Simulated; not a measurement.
# HfHS2: the cost of one run

Computed with an electronic-structure code (DFT PBE+D3(BJ), scalar-relativistic, plane waves, PAW, unless a step's input says otherwise).

33 further runs of the same task are left out: 33 set aside as unsound or not needed. Runs told in other sessions of the task aren't counted.

## (1) The starting structure

It takes space group P-6m2 (No. 187, hexagonal). Conventional cell: a = 3.513 Å, b = 3.513 Å, c = 32.000 Å, α = 90.00°, β = 90.00°, γ = 120.00°. Around Hf (site symmetry -6m2) lie 6 S at 2.56 Å. S (site symmetry 3m) is surrounded by 3 Hf at 2.56 Å.

Structure file:

```cif
data_structure
_symmetry_space_group_name_H-M 'P-6m2'
_symmetry_Int_Tables_number 187
_cell_length_a 3.5129
_cell_length_b 3.5129
_cell_length_c 32.0000
_cell_angle_alpha 90.000
_cell_angle_beta 90.000
_cell_angle_gamma 120.000
_cell_volume 341.99
loop_
_atom_site_label
_atom_site_type_symbol
_atom_site_symmetry_multiplicity
_atom_site_Wyckoff_symbol
_atom_site_fract_x
_atom_site_fract_y
_atom_site_fract_z
_atom_site_occupancy
Hf1 Hf 1 b 0.00000 0.00000 0.50000 1
S1 S 2 h 0.33333 0.66667 0.54906 1
```

This sheet was relaxed beforehand with the same method; its gap on the mesh is 1.09 eV.

## (2) Setting up the map

Atoms count from 1 in the order of the input.

H is moved along a line over the surface and along the normal, above a rigid substrate.

The axes are (1) position of H4 along the long diagonal of the hexagonal surface cell, from above S2: 9 values from 0.00 to 5.41 Å, periodic; (2) height of H4 above the plane of S2: 8 values from −0.30 to 3.11 Å.

Nothing else is relaxed. Points are written as (first, second).

## (3) The run at (0.68 Å, 0.61 Å)

A dipole layer in the vacuum cancels the field that periodic copies would set up if the slab's two faces differ.

input.yaml

```yaml
crystal:
  lattice:
    - [3.5128937073, 0.0, 0.0]
    - [-1.7564468537, 3.0422551913, 0.0]
    - [0.0, 0.0, 20.1400032732]
  atoms:
    - { symbol: Hf, position: [0.0, 0.0, 0.276564088] }
    - { symbol: S, position: [0.3333333333, 0.6666666667, 0.3545184763] }
    - { symbol: S, position: [0.3333333333, 0.6666666667, 0.1986096996] }
    - { symbol: H, position: [0.4444444444, 0.5555555556, 0.3848064555], spin: 1.0 }
basis:
  ecutwfc: 420
kpoints:
  mp_grid: { grid: [9, 9, 1] }
hamiltonian:
  xc: pbe
  pseudopotentials: { kind: paw, paw: { folder: soft_1 } }
  dispersion: d3bj
scf:
  occupations: { method: gaussian, width: 0.05 }
output:
  forces: true
  eigenvalues: true
  populations: true
magnetization:
  spin_polarized: true
efield:
  axis: 3
  dipole_correction: true
  ramp_width: 0.04
```

Started as:

```bash
> dft run input.yaml --threads 1 --pin off --max-ram 3072MiB --backend cpu --events-out ev --progress --plain --runs-dir out
```

**Question.** How long does this run take on 1 thread of Arm Neoverse V1, shared host, and how much memory does it need?

About 48 s, with a peak of 0.5 GiB.
